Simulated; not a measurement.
**AlH3: what a guessed cell relaxes into**

Where does this trial cell of AlH3 go when cell and atoms are let free?

Method: DFT PBE, scalar-relativistic, plane waves, PAW.

## 1. The system as given

It takes space group Immm (No. 71, orthorhombic). The conventional cell has a = 4.126 Å, b = 4.684 Å, c = 4.766 Å, α = 90.00°, β = 90.00°, γ = 90.00°. Al (site symmetry mmm) has 2 H at 1.35 Å as nearest neighbours. H (site symmetry m2m) is surrounded by 1 H at 0.99 Å and 1 Al at 1.35 Å. Around H (site symmetry mmm) lie 2 H at 0.99 Å.

Structure file:

```cif
data_structure
_symmetry_space_group_name_H-M 'P 1'
_symmetry_Int_Tables_number 1
_cell_length_a 3.9267
_cell_length_b 3.9267
_cell_length_c 3.9267
_cell_angle_alpha 116.615
_cell_angle_beta 106.773
_cell_angle_gamma 105.273
_cell_volume 46.05
loop_
_atom_site_label
_atom_site_type_symbol
_atom_site_fract_x
_atom_site_fract_y
_atom_site_fract_z
_atom_site_occupancy
Al1 Al 0.50000 0.50000 0.00000 1
H1 H 0.21094 0.50000 0.71094 1
H2 H 0.78906 0.50000 0.28906 1
H3 H 0.00000 0.50000 0.50000 1
```

A structure generator made this guess: random cell by space group and Wyckoff sites (Immm, No. 71). Its size is a rough estimate.

## 2. Probe: one point on a coarse mesh

input.yaml

```yaml
crystal:
  lattice:
    - [-2.06292334, 2.34194883, 2.38298709]
    - [2.06292334, -2.34194883, 2.38298709]
    - [2.06292334, 2.34194883, -2.38298709]
  atoms:
    - { symbol: Al, position: [0.5, 0.5, 0.0] }
    - { symbol: H, position: [0.21094143, 0.5, 0.71094143] }
    - { symbol: H, position: [0.78905857, 0.5, 0.28905857] }
    - { symbol: H, position: [0.0, 0.5, 0.5] }
basis:
  ecutwfc: 420
kpoints:
  mp_grid: { grid: [6, 6, 6] }
hamiltonian:
  xc: pbe
scf:
  occupations: { method: gaussian, width: 0.1 }
  lower_state_search: "off"
output:
  forces: true
  stress: true
  eigenvalues: true
```

Command:

```sh
dft run input.yaml --threads 1 --pin off --max-ram 2560MiB --backend cpu --events-out ev --progress --plain --runs-dir out
```

What it wrote:

```text
[... 31 lines left out ...]
SCF 1 converged in 6 iterations: F = -580.105039 eV  dr2 = 3.12e-9
SCF converged after 6 iterations
Free energy (F): -580.105039 eV
Harris-Foulkes:  -580.105039 eV  (|F-HF|=5.99e-9)
Internal energy: -580.095109 eV  (E = F + TS)
E sigma→0 (E₀):  -580.100074 eV
Entropy (-TS):   -0.009930 eV (-2.482 meV/atom)
Fermi energy:    2.074475 eV
--- Per-component energies (eV) ---
  E_band       = -22.138340
  E_kinetic    = 65.235637
  E_local      = -77.328365  (includes V_loc(G=0)·N_el)
  E_nonlocal   = 17.587731
  E_hartree    = 20.448052
  E_xc         = -65.590625
  E_vxc        = -62.169134  (∫ρ·V_xc dr)
  E_paw        = -469.655650  (= ΣΔE_a)
  E_vpaw       = -6.356419  (= ΣTr[D̂ρ^β])
  E_aug_tail   = -0.003834  (compensation charges beyond the density's cutoff)
  E_ewald      = -70.788055
  E_smearing   = -0.009930  (= −TS)
  E_closure    = 0.000000  (closes the sum)
  Σ components = -580.105039   (vs F -580.105039, Δ=0.00e0)
--- Forces (eV/Å), atoms counted from 1 ---
  atom   1  Al     0.00000000     0.00000000     0.00000000
  atom   2  H      0.00000000    -6.26058892     0.00000000
  atom   3  H      0.00000000     6.26058892     0.00000000
  atom   4  H      0.00000000     0.00000000     0.00000000
  max |Σ_I F_I| component: 8.88e-16 eV/Å
--- Stress (GPa, compression-positive) ---
       -4.511440       0.000000       0.000000
        0.000000      56.584828       0.000000
        0.000000       0.000000      -1.134575
  P = ⅓ Tr σ = 16.9796 GPa (169.796 kbar)
--- Band table (eV; the first three rows and the last of 46) ---
  k-point 0: bands = ["-9.2009", "-2.4415", "1.0880", "6.5450", "6.9866", "7.3437", "8.3662"]
  k-point 1: bands = ["-8.9193", "-3.1738", "1.7719", "5.2611", "5.5983", "7.5189", "7.9996"]
  k-point 2: bands = ["-8.1696", "-4.5038", "2.5848", "4.0521", "4.6632", "6.2988", "6.7838"]
  k-point 45: bands = ["-7.5492", "-3.8064", "-0.1496", "1.5765", "3.1939", "5.6338", "11.8661"]
```

Wall time 1.1 s (1 thread of Arm Neoverse V2, shared host); peak memory 0.27 GiB.

Read-out: pressure 17.0 GPa, largest force 6.26 eV/Å, gap on this mesh none (metal). A cheap, loose relaxation comes first.

## 3. Rough relaxation on the coarse mesh

input.yaml: that of step 2 with these lines changed.

```diff
@@ -23 +23,6 @@
   eigenvalues: true
+relax:
+  adjacent_minimum: "off"
+  f_tol: 0.04
+  max_steps: 70
+  cell: { stress_tol: 0.4 }
```

Command:

```sh
dft run input.yaml --threads 1 --pin off --max-ram 2560MiB --backend cpu --events-out ev --progress --plain --runs-dir out
```

What it wrote:

```text
Warning: RAYON_NUM_THREADS=1 ignored (pool sized by the plan → 1); use --threads N
Engine: dft, aarch64-unknown-linux-gnu
Pseudopotentials: kind: paw
Pseudopotential: Al, paw, valence charge 3, recommended cutoff 420 eV (normal), Al.paw
Pseudopotential: H, paw, valence charge 1, recommended cutoff 420 eV (normal), H.paw
Functional definition: PBE
  parameter kappa = 0.804
  parameter beta = 0.06672455060314922
  exchange = pbe_x(kappa = kappa, mu = beta*pi^2/3)
  correlation = pbe_c(beta = beta)
Crystal: 4 atoms, lattice volume = 46.051 Å³
Basis set: ecut = 420 eV, 903 PW (Γ), exchange–correlation on 54×54×54 points (8 copies of the dense FFT grid, shifted against one another)
Bands: 7, of which v1, the nominal top of the filled ones, is band 3 counted from 1 (2 counted from 0)
Symmetry: 8 space group operations
Space group: Immm (ITA 71), of the structure as read, at distance tolerance 3.6e-5 Å
k-points: 46 of 216
Non-local potential: Al, projectors of the file, l = 0: 2, l = 1: 2, l = 2: 1
Non-local potential: H, projectors of the file, l = 0: 2, l = 1: 1
PAW form: soft (Blöchl's): semilocal exchange-correlation on the pseudo side does not see the compensation charge
PAW one-centre angular grid: Al, 110 points (default); XC on 64 Gauss nodes
PAW one-centre angular grid: H, 110 points (default); XC on 64 Gauss nodes
Initial density: superposition of atomic densities (neutral atoms: chi_scale 0, normalization atom), corrected by the library's trained network
Initial wavefunctions: pseudopotential atomic-orbital guess
Functional: x = pbe(κ = 0.804, μ = 0.2195149727645171), c = pbe(β = 0.06672455060314922)
SCF iter   1: F=—  HF=-580.100832 eV  |F-HF|=—  |Δ(HF+E_count)|=         —  Δρ=8.68e-3  dr2=2.99e-2  ethr=1.77e-3  ⟨swp⟩=5.4  Hψ=2788  notcnv=0
preconditioner: auto → none  [metal: Δε(μ)=0.111 eV  Ē_g=9.644 eV  σ=0.100 eV  W_gap=0.46  n_scr=4 (ndim 8)  ℏωp=13.4 eV  f_vac=0.000  D(μ)=1.90/eV (n_scr^D=16)  sad-step TF]
SCF iter   2: F=—  HF=-580.101915 eV  |F-HF|=—  |Δ(HF+E_count)|=   1.08e-3  Δρ=4.83e-3  dr2=1.03e-2  ethr=4.98e-4  ⟨swp⟩=1.0  Hψ=690  notcnv=0
SCF iter   3: F=—  HF=-580.104958 eV  |F-HF|=—  |Δ(HF+E_count)|=   3.04e-3  Δρ=6.71e-4  dr2=1.46e-4  ethr=1.71e-4  ⟨swp⟩=2.3  Hψ=471  notcnv=0
SCF iter   4: F=—  HF=-580.105028 eV  |F-HF|=—  |Δ(HF+E_count)|=   7.00e-5  Δρ=1.46e-4  dr2=1.52e-5  ethr=2.43e-6  ⟨swp⟩=2.4  Hψ=451  notcnv=0
SCF iter   5: F=—  HF=-580.105039 eV  |F-HF|=—  |Δ(HF+E_count)|=   1.14e-5  Δρ=3.10e-5  dr2=2.64e-7  ethr=2.54e-7  ⟨swp⟩=2.2  Hψ=432  notcnv=0
SCF iter   6: F=-580.105039 eV  HF=-580.105039 eV  |F-HF|=5.99e-9  |Δ(HF+E_count)|=   1.81e-7  Δρ=3.48e-6  dr2=3.12e-9  ethr=1.67e-9  ⟨swp⟩=6.3  Hψ=1758  notcnv=0
SCF 1 converged in 6 iterations: F = -580.105039 eV  dr2 = 3.12e-9
relax step   1: F+E_penalty+E_count = -580.10503921 eV  Δ(F+E_penalty+E_count) = +0.000e0 eV  max|allowed force component| = 6.261e0 eV/Å  Δτ_max = 0.0000 Å  P = +16.980 GPa  Ω = 46.051 Å³  (6 SCF iters, dr2 threshold 1.00e-7 eV, accepted)
Crystal: 4 atoms, lattice volume = 45.083 Å³
Basis set: ecut = 420 eV, 893 PW (Γ), exchange–correlation on 54×54×54 points (8 copies of the dense FFT grid, shifted against one another)
Initial density: handed on by an earlier stage of this run
Initial wavefunctions: those handed on with the density
iter 1 solved again at ethr=1.52e-3 eV; its pass at ethr=3.10e-3 eV (dr2=9.13e-2 eV) is discarded
SCF iter   1: F=—  HF=-581.464249 eV  |F-HF|=—  |Δ(HF+E_count)|=         —  Δρ=1.74e-2  dr2=9.17e-2  ethr=1.52e-3  ⟨swp⟩=1.0  Hψ=3281  notcnv=0
preconditioner: auto → none  [metal: Δε(μ)=0.023 eV  Ē_g=9.577 eV  σ=0.100 eV  W_gap=0.13  n_scr=4 (ndim 8)  ℏωp=13.5 eV  f_vac=0.000  D(μ)=1.56/eV (n_scr^D=12)]
SCF iter   2: F=—  HF=-581.436303 eV  |F-HF|=—  |Δ(HF+E_count)|=   2.79e-2  Δρ=6.14e-3  dr2=8.33e-3  ethr=1.52e-3  ⟨swp⟩=2.7  Hψ=524  notcnv=0
SCF iter   3: F=—  HF=-581.435767 eV  |F-HF|=—  |Δ(HF+E_count)|=   5.36e-4  Δρ=1.39e-3  dr2=3.86e-4  ethr=1.39e-4  ⟨swp⟩=2.0  Hψ=423  notcnv=0
SCF iter   4: F=—  HF=-581.435917 eV  |F-HF|=—  |Δ(HF+E_count)|=   1.50e-4  Δρ=1.83e-4  dr2=8.64e-6  ethr=6.43e-6  ⟨swp⟩=1.8  Hψ=395  notcnv=0
SCF iter   5: F=-581.435922 eV  HF=-581.435922 eV  |F-HF|=1.20e-7  |Δ(HF+E_count)|=   5.49e-6  Δρ=2.23e-5  dr2=1.40e-7  ethr=6.67e-9  ⟨swp⟩=7.1  Hψ=2048  notcnv=0
SCF 2 converged in 5 iterations: F = -581.435922 eV  dr2 = 1.40e-7
relax step   2: F+E_penalty+E_count = -581.43592232 eV  Δ(F+E_penalty+E_count) = -1.331e0 eV  max|allowed force component| = 2.570e0 eV/Å  Δτ_max = 0.0839 Å  P = +10.255 GPa  Ω = 45.083 Å³  energy of the carried Pulay correction = +1.000e-3 eV  (5 SCF iters, dr2 threshold 4.00e-7 eV, accepted)
Crystal: 4 atoms, lattice volume = 46.028 Å³
Basis set: ecut = 420 eV, 905 PW (Γ), exchange–correlation on 54×54×54 points (8 copies of the dense FFT grid, shifted against one another)
iter 1 solved again at ethr=5.93e-4 eV; its pass at ethr=3.10e-3 eV (dr2=3.56e-2 eV) is discarded
SCF iter   1: F=—  HF=-582.010082 eV  |F-HF|=—  |Δ(HF+E_count)|=         —  Δρ=1.08e-2  dr2=3.55e-2  ethr=5.93e-4  ⟨swp⟩=1.0  Hψ=3258  notcnv=0
preconditioner: auto → none  [metal: Δε(μ)=0.039 eV  Ē_g=9.309 eV  σ=0.100 eV  W_gap=0.21  n_scr=4 (ndim 8)  ℏωp=13.4 eV  f_vac=0.000  D(μ)=1.21/eV (n_scr^D=12)]
SCF iter   2: F=—  HF=-581.999338 eV  |F-HF|=—  |Δ(HF+E_count)|=   1.07e-2  Δρ=3.89e-3  dr2=3.83e-3  ethr=5.92e-4  ⟨swp⟩=1.9  Hψ=391  notcnv=0
SCF iter   3: F=—  HF=-581.998794 eV  |F-HF|=—  |Δ(HF+E_count)|=   5.44e-4  Δρ=5.89e-4  dr2=8.06e-5  ethr=6.38e-5  ⟨swp⟩=2.1  Hψ=440  notcnv=0
SCF iter   4: F=—  HF=-581.998860 eV  |F-HF|=—  |Δ(HF+E_count)|=   6.55e-5  Δρ=1.00e-4  dr2=5.01e-6  ethr=1.34e-6  ⟨swp⟩=2.3  Hψ=463  notcnv=0
SCF iter   5: F=-581.998859 eV  HF=-581.998859 eV  |F-HF|=4.69e-8  |Δ(HF+E_count)|=   7.82e-7  Δρ=1.00e-5  dr2=4.60e-8  ethr=6.67e-9  ⟨swp⟩=7.0  Hψ=1974  notcnv=0
SCF 3 converged in 5 iterations: F = -581.998859 eV  dr2 = 4.60e-8
relax step   3: F+E_penalty+E_count = -581.99885900 eV  Δ(F+E_penalty+E_count) = -5.629e-1 eV  max|allowed force component| = 8.299e-1 eV/Å  Δτ_max = 0.0488 Å  P = +5.162 GPa  Ω = 46.028 Å³  energy of the carried Pulay correction = +2.357e-5 eV  (5 SCF iters, dr2 threshold 4.00e-7 eV, accepted)
[... from here on, the SCF cycles and remarks between the steps are left out ...]
relax step   4: F+E_penalty+E_count = -582.29453141 eV  Δ(F+E_penalty+E_count) = -2.957e-1 eV  max|allowed force component| = 1.957e-1 eV/Å  Δτ_max = 0.0214 Å  P = +1.786 GPa  Ω = 45.842 Å³  energy of the carried Pulay correction = +2.144e-4 eV  (5 SCF iters, dr2 threshold 4.00e-7 eV, accepted)
relax step   5: F+E_penalty+E_count = -582.46660465 eV  Δ(F+E_penalty+E_count) = -1.721e-1 eV  max|allowed force component| = 1.128e-3 eV/Å  Δτ_max = 0.0081 Å  P = -0.033 GPa  Ω = 44.507 Å³  energy of the carried Pulay correction = +1.606e-3 eV  (5 SCF iters, dr2 threshold 4.00e-7 eV, accepted)
relax step   6: F+E_penalty+E_count = -582.60283637 eV  Δ(F+E_penalty+E_count) = -1.362e-1 eV  max|allowed force component| = 3.941e-2 eV/Å  Δτ_max = 0.0026 Å  P = -1.059 GPa  Ω = 42.695 Å³  energy of the carried Pulay correction = +3.563e-3 eV  (5 SCF iters, dr2 threshold 4.00e-7 eV, accepted)
relax step   7: F+E_penalty+E_count = -582.73460624 eV  Δ(F+E_penalty+E_count) = -1.318e-1 eV  max|allowed force component| = 1.024e-1 eV/Å  Δτ_max = 0.0023 Å  P = -0.852 GPa  Ω = 40.729 Å³  energy of the carried Pulay correction = +5.776e-3 eV  (5 SCF iters, dr2 threshold 4.00e-7 eV, accepted)
relax step   8: F+E_penalty+E_count = -582.86785432 eV  Δ(F+E_penalty+E_count) = -1.332e-1 eV  max|allowed force component| = 2.344e-2 eV/Å  Δτ_max = 0.0044 Å  P = -0.481 GPa  Ω = 38.753 Å³  energy of the carried Pulay correction = +8.107e-3 eV  (5 SCF iters, dr2 threshold 4.00e-7 eV, accepted)
relax step   9: F+E_penalty+E_count = -582.97369329 eV  Δ(F+E_penalty+E_count) = -1.058e-1 eV  max|allowed force component| = 5.054e-2 eV/Å  Δτ_max = 0.0014 Å  P = +0.466 GPa  Ω = 36.819 Å³  energy of the carried Pulay correction = +1.050e-2 eV  (5 SCF iters, dr2 threshold 4.00e-7 eV, accepted)
relax step  10: F+E_penalty+E_count = -582.98575723 eV  Δ(F+E_penalty+E_count) = -1.206e-2 eV  max|allowed force component| = 3.621e-2 eV/Å  Δτ_max = 0.0045 Å  P = +0.373 GPa  Ω = 37.556 Å³  energy of the carried Pulay correction = +9.572e-3 eV  (5 SCF iters, dr2 threshold 4.00e-7 eV, accepted)
relax step  11: F+E_penalty+E_count = -582.98708622 eV  Δ(F+E_penalty+E_count) = -1.329e-3 eV  max|allowed force component| = 8.935e-3 eV/Å  Δτ_max = 0.0037 Å  P = -0.085 GPa  Ω = 38.433 Å³  energy of the carried Pulay correction = +8.495e-3 eV  (4 SCF iters, dr2 threshold 4.00e-7 eV, accepted)
relax step  12: F+E_penalty+E_count = -582.98867076 eV  Δ(F+E_penalty+E_count) = -1.585e-3 eV  max|allowed force component| = 4.202e-2 eV/Å  Δτ_max = 0.0047 Å  P = -0.483 GPa  Ω = 39.191 Å³  energy of the carried Pulay correction = +7.581e-3 eV  (6 SCF iters, accepted)
relax step  13: F+E_penalty+E_count = -582.99139537 eV  Δ(F+E_penalty+E_count) = -2.725e-3 eV  max|allowed force component| = 7.727e-2 eV/Å  Δτ_max = 0.0024 Å  P = -0.699 GPa  Ω = 39.877 Å³  energy of the carried Pulay correction = +6.768e-3 eV  (4 SCF iters, dr2 threshold 4.00e-7 eV, accepted)
relax step  14: F+E_penalty+E_count = -583.00904061 eV  Δ(F+E_penalty+E_count) = -1.765e-2 eV  max|allowed force component| = 6.213e-2 eV/Å  Δτ_max = 0.0111 Å  P = -0.125 GPa  Ω = 40.751 Å³  energy of the carried Pulay correction = +5.752e-3 eV  (5 SCF iters, dr2 threshold 4.00e-7 eV, accepted)
relax step  15: F+E_penalty+E_count = -582.96216128 eV  Δ(F+E_penalty+E_count) = +4.688e-2 eV  max|allowed force component| = 7.039e-1 eV/Å  Δτ_max = 0.0324 Å  P = +2.509 GPa  Ω = 41.160 Å³  energy of the carried Pulay correction = +5.283e-3 eV  (5 SCF iters, dr2 threshold 4.00e-7 eV, rejected (line search))
relax step  16: F+E_penalty+E_count = -583.01010630 eV  Δ(F+E_penalty+E_count) = -1.066e-3 eV  max|allowed force component| = 1.017e-1 eV/Å  Δτ_max = 0.0031 Å  P = +0.137 GPa  Ω = 41.236 Å³  energy of the carried Pulay correction = +5.196e-3 eV  (7 SCF iters, accepted)
relax step  17: F+E_penalty+E_count = -583.01099592 eV  Δ(F+E_penalty+E_count) = -8.896e-4 eV  max|allowed force component| = 1.444e-2 eV/Å  Δτ_max = 0.0051 Å  P = +0.074 GPa  Ω = 41.245 Å³  energy of the carried Pulay correction = +5.185e-3 eV  (4 SCF iters, dr2 threshold 4.00e-7 eV, accepted)
relax step  18: F+E_penalty+E_count = -583.00890253 eV  Δ(F+E_penalty+E_count) = +2.093e-3 eV  max|allowed force component| = 2.461e-2 eV/Å  Δτ_max = 0.0002 Å  P = -0.054 GPa  Ω = 41.943 Å³  energy of the carried Pulay correction = +4.398e-3 eV  (6 SCF iters, rejected (line search))
relax step  19: F+E_penalty+E_count = -583.01091069 eV  Δ(F+E_penalty+E_count) = +8.523e-5 eV  max|allowed force component| = 2.308e-3 eV/Å  Δτ_max = 0.0010 Å  P = +0.010 GPa  Ω = 41.350 Å³  energy of the carried Pulay correction = +5.066e-3 eV  (6 SCF iters, accepted)
relax step  20: F+E_penalty+E_count = -583.04489942 eV  Δ(F+E_penalty+E_count) = -3.399e-2 eV  max|allowed force component| = 4.914e-2 eV/Å  Δτ_max = 0.0000 Å  P = +0.447 GPa  Ω = 41.350 Å³  stress off target by 7.56e-1 GPa  SCF on the basis re-selected at this cell (its energy is not comparable with the rows above)  (5 SCF iters)
relax step  21: F+E_penalty+E_count = -583.04666510 eV  Δ(F+E_penalty+E_count) = -1.766e-3 eV  max|allowed force component| = 1.145e-3 eV/Å  Δτ_max = 0.0034 Å  P = +0.159 GPa  Ω = 42.087 Å³  energy of the carried Pulay correction = -7.929e-4 eV  (4 SCF iters, dr2 threshold 4.00e-7 eV, accepted)
relax step  22: F+E_penalty+E_count = -583.04670543 eV  Δ(F+E_penalty+E_count) = -4.033e-5 eV  max|allowed force component| = 3.275e-3 eV/Å  Δτ_max = 0.0005 Å  P = +0.017 GPa  Ω = 42.719 Å³  energy of the carried Pulay correction = -1.470e-3 eV  (6 SCF iters, accepted)
iter 1 solved again at ethr=8.30e-7 eV; its pass at ethr=3.10e-3 eV (dr2=4.98e-5 eV) is discarded
SCF iter   1: F=—  HF=-583.048085 eV  |F-HF|=—  |Δ(HF+E_count)|=         —  Δρ=2.44e-4  dr2=1.14e-6  ethr=8.30e-7  ⟨swp⟩=2.7  Hψ=3560  notcnv=0
preconditioner: auto → none  [insulator: Δε(μ)=0.101 eV  Ē_g=9.604 eV  σ=0.100 eV  W_gap=0.52  n_scr=4 (ndim 8)  ℏωp=13.9 eV  f_vac=0.000  D(μ)=0.47/eV (n_scr^D=0)  ε∞_Penn≈3.1]
SCF iter   2: F=—  HF=-583.048352 eV  |F-HF|=—  |Δ(HF+E_count)|=   2.67e-4  Δρ=1.22e-4  dr2=2.49e-7  ethr=1.90e-8  ⟨swp⟩=2.2  Hψ=463  notcnv=0
SCF iter   3: F=—  HF=-583.048446 eV  |F-HF|=—  |Δ(HF+E_count)|=   9.40e-5  Δρ=1.52e-5  dr2=1.67e-8  ethr=4.14e-9  ⟨swp⟩=2.0  Hψ=464  notcnv=0
SCF iter   4: F=-583.048448 eV  HF=-583.048448 eV  |F-HF|=4.77e-10  |Δ(HF+E_count)|=   1.20e-6  Δρ=1.01e-6  dr2=3.50e-10  ethr=4.27e-11  ⟨swp⟩=5.4  Hψ=1265  notcnv=0
SCF 23 converged in 4 iterations: F = -583.048448 eV  dr2 = 3.50e-10
relax step  23: F+E_penalty+E_count = -583.04844765 eV  Δ(F+E_penalty+E_count) = -1.742e-3 eV  max|allowed force component| = 2.696e-3 eV/Å  Δτ_max = 0.0000 Å  P = +0.041 GPa  Ω = 42.719 Å³  stress off target by 1.14e-1 GPa  SCF on the basis re-selected at this cell (its energy is not comparable with the rows above)  (4 SCF iters)
basis re-selected at this cell: Δ(F+E_penalty+E_count) = -1.742e-3 eV, ΔP = +0.025 GPa vs the last step (what re-selecting the basis moved, of the pressure what is left beyond the Pulay correction that the steps carried, after the strain that the cell walked since its last selection, with what the two solves' SCF thresholds leave and, on support functions, any second-order correction that the steps lacked; it is no measure of the basis error at this ecutwfc). This SCF's stress stands 1.14e-1 GPa from its target on what of the cell is left free (relax.cell.stress_tol is 4.00e-1 GPa) and its largest allowed force component is 2.70e-3 eV/Å (relax.f_tol is 4.00e-2 eV/Å): within both
SCF converged after 4 iterations
Free energy (F): -583.048448 eV
Harris-Foulkes:  -583.048448 eV  (|F-HF|=4.77e-10)
Internal energy: -583.046088 eV  (E = F + TS)
E sigma→0 (E₀):  -583.047268 eV
Entropy (-TS):   -0.002359 eV (-0.590 meV/atom)
Fermi energy:    2.143985 eV
--- Per-component energies (eV) ---
  E_band       = -16.511339
  E_kinetic    = 60.274169
  E_local      = -52.428664  (includes V_loc(G=0)·N_el)
  E_nonlocal   = 15.270799
  E_hartree    = 13.435149
  E_xc         = -64.632877
  E_vxc        = -61.027884  (∫ρ·V_xc dr)
  E_paw        = -468.774405  (= ΣΔE_a)
  E_vpaw       = -5.466703  (= ΣTr[D̂ρ^β])
  E_aug_tail   = -0.003415  (compensation charges beyond the density's cutoff)
  E_ewald      = -86.186845
  E_smearing   = -0.002359  (= −TS)
  E_closure    = -0.000000  (closes the sum)
  Σ components = -583.048448   (vs F -583.048448, Δ=0.00e0)
--- Forces (eV/Å), atoms counted from 1 ---
  atom   1  Al     0.00000000     0.00000000     0.00000000
  atom   2  H      0.00000000     0.00269625     0.00000000
  atom   3  H      0.00000000    -0.00269625     0.00000000
  atom   4  H      0.00000000     0.00000000     0.00000000
  max |Σ_I F_I| component: 7.89e-31 eV/Å
--- Stress (GPa, compression-positive) ---
       -0.018239       0.000000      -0.000000
        0.000000       0.028024       0.000000
       -0.000000       0.000000       0.114086
  P = ⅓ Tr σ = 0.0413 GPa (0.413 kbar)
--- Band table (eV; the first three rows and the last of 46) ---
  k-point 0: bands = ["-7.9995", "-1.5591", "-1.4120", "3.8484", "6.0791", "9.3459", "10.1448"]
  k-point 1: bands = ["-7.4384", "-2.3691", "0.3840", "3.8135", "7.3786", "7.4736", "9.9873"]
  k-point 2: bands = ["-6.0323", "-2.1515", "2.1852", "4.6010", "5.2275", "7.7100", "8.5358"]
  k-point 45: bands = ["-6.5354", "-2.9684", "-2.9138", "0.4303", "10.7656", "10.8179", "12.0222"]
--- Relaxed structure (21 steps of the walk, 19 accepted, 2 SCFs on fresh bases) ---
  F+E_penalty+E_count = -583.04844765 eV   max|allowed force component| = 2.696e-3 eV/Å   (the final SCF, on the basis selected at the relaxed cell)
  cell:  # Å, volume = 42.7194 Å³
    - [-1.303948739750447, 2.808900305608785, 2.9158677369562276]
    - [1.303948739750447, -2.808900305608785, 2.9158677369562276]
    - [1.303948739750447, 2.808900305608785, -2.9158677369562276]
  atoms:
    - { symbol: Al, position: [0.49999999999999994, 0.49999999999999994, -4.39801267503026e-19] }
    - { symbol: H, position: [0.17417754173965894, 0.5, 0.6741775417396589] }
    - { symbol: H, position: [0.8258224582603411, 0.49999999999999994, 0.3258224582603412] }
    - { symbol: H, position: [-4.39801267503026e-19, 0.5, 0.5] }
```

Wall time 29 s (1 thread of Arm Neoverse V2, shared host); peak memory 0.29 GiB.

The steps of the relaxation:

| step | energy from step 1 (eV/cell) | largest force component (eV/Å) | pressure (GPa) | volume (Å³) |
| --- | --- | --- | --- | --- |
| 1 | 0.0000 | 6.2606 | 16.98 | 46.05 |
| 2 | -1.3309 | 2.5701 | 10.25 | 45.08 |
| 3 | -1.8938 | 0.8299 | 5.16 | 46.03 |
| 4 | -2.1895 | 0.1957 | 1.79 | 45.84 |
| 5 | -2.3616 | 0.0011 | -0.03 | 44.51 |
| 6 | -2.4978 | 0.0394 | -1.06 | 42.69 |
| 7 | -2.6296 | 0.1024 | -0.85 | 40.73 |
| 8 | -2.7628 | 0.0234 | -0.48 | 38.75 |
| 9 | -2.8687 | 0.0505 | 0.47 | 36.82 |
| 10 | -2.8807 | 0.0362 | 0.37 | 37.56 |
| 11 | -2.8820 | 0.0089 | -0.08 | 38.43 |
| 12 | -2.8836 | 0.0420 | -0.48 | 39.19 |
| 13 | -2.8864 | 0.0773 | -0.70 | 39.88 |
| 14 | -2.9040 | 0.0621 | -0.13 | 40.75 |
| 15 | -2.8571 | 0.7039 | 2.51 | 41.16 |
| 16 | -2.9051 | 0.1017 | 0.14 | 41.24 |
| 17 | -2.9060 | 0.0144 | 0.07 | 41.25 |
| 18 | -2.9039 | 0.0246 | -0.05 | 41.94 |
| 19 | -2.9059 | 0.0023 | 0.01 | 41.35 |
| 20 | -2.9399 | 0.0491 | 0.45 | 41.35 |
| 21 | -2.9416 | 0.0011 | 0.16 | 42.09 |
| 22 | -2.9417 | 0.0033 | 0.02 | 42.72 |
| 23 | -2.9434 | 0.0027 | 0.04 | 42.72 |

Step 1 is the start. Steps 20, 23 each repeat the geometry before them on a plane-wave basis chosen anew, so the energy can jump there without any move. Steps 15, 18 were tried and not accepted.

Lengths and angles in the start's conventional setting:

|  | before | after | change |
| --- | --- | --- | --- |
| a (Å) | 4.126 | 2.608 | -36.8 % |
| b (Å) | 4.684 | 5.618 | +19.9 % |
| c (Å) | 4.766 | 5.832 | +22.4 % |
| volume (Å³/atom) | 11.51 | 10.68 | -7.2 % |
| shortest distance (Å) | 0.988 | 0.978 | -1.0 % |
| space group (0.01 Å) | Immm | Immm | same |

Forces and stress were held to the start's 8 operations: a distortion of lower symmetry was not tested.

(Continued in part 2 of 2.)
